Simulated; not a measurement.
# CaPb: a line through an energy map

Computed with an electronic-structure code (DFT PBE, scalar-relativistic, plane waves, PAW, unless a step's input says otherwise).

## 1. The structure to begin with

It takes space group P4/mmm (No. 123, tetragonal). The conventional cell has a = 3.601 Å, b = 3.601 Å, c = 4.660 Å, α = 90.00°, β = 90.00°, γ = 90.00°. Ca (site symmetry 4/mmm) is surrounded by 8 Pb at 3.45 Å and 4 Ca at 3.60 Å. Pb (site symmetry 4/mmm) is surrounded by 8 Ca at 3.45 Å and 4 Pb at 3.60 Å.

Structure file:

```
CELL_PARAMETERS angstrom
3.60076 0.00000 0.00000
0.00000 3.60076 0.00000
0.00000 0.00000 4.66015
ATOMIC_POSITIONS crystal
Ca 0.00000 0.00000 0.00000
Pb 0.50000 0.50000 0.50000
```

It goes back to a database entry, which need not be the stable form.

It is the result of an earlier relaxation at this level (volume 30.21 Å³/atom; gap on the mesh: none (metal)).

## 2. What is varied

The energy is mapped over two normal modes frozen in (zone-centre modes of the cell shown).

- amplitude of mode 4 (114 cm⁻¹), largest displacement: 11 values from −0.514 to 0.514 Å
- amplitude of mode 5 (114 cm⁻¹), largest displacement: 11 values from −0.514 to 0.514 Å

Nothing else is relaxed (the cell and all other modes fixed). Energies count from the relaxed high-symmetry cell. Points are written as (first, second).

The modes come from a phonon run on the reference cell, made beforehand.

The patterns, per unit of each coordinate (Å):

| atom | x1 | y1 | z1 | x2 | y2 | z2 |
| --- | --- | --- | --- | --- | --- | --- |
| Ca1 | 1.000 | 0.000 | 0.000 | 0.000 | 1.000 | 0.000 |
| Pb2 | -0.193 | 0.000 | 0.000 | 0.000 | -0.193 | 0.000 |

## 3. Point (−0.411 Å, −0.411 Å)

Input file input.yaml:

```yaml
crystal:
  lattice:
    - [3.6007580224, 0.0, 0.0]
    - [0.0, 3.6007580224, 0.0]
    - [0.0, 0.0, 4.660152094]
  atoms:
    - { symbol: Ca, position: [-0.1141981765, -0.1141981765, 0.0] }
    - { symbol: Pb, position: [0.5220889697, 0.5220889697, 0.5] }
basis:
  ecutwfc: 420
kpoints:
  mp_grid: { grid: [12, 12, 10] }
hamiltonian:
  xc: pbe
scf:
  occupations: { method: gaussian, width: 0.15 }
output:
  forces: true
  stress: true
  eigenvalues: true
```

Launch:

```
> dft run input.yaml --threads 1 --pin off --max-ram 2048MiB --backend cpu --events-out ev --progress --plain --runs-dir out
```

**Question.** How long does this run take on 1 thread of Arm Neoverse V2, shared host, and how much memory does it need?

About 18 s, with a peak of 0.52 GiB.
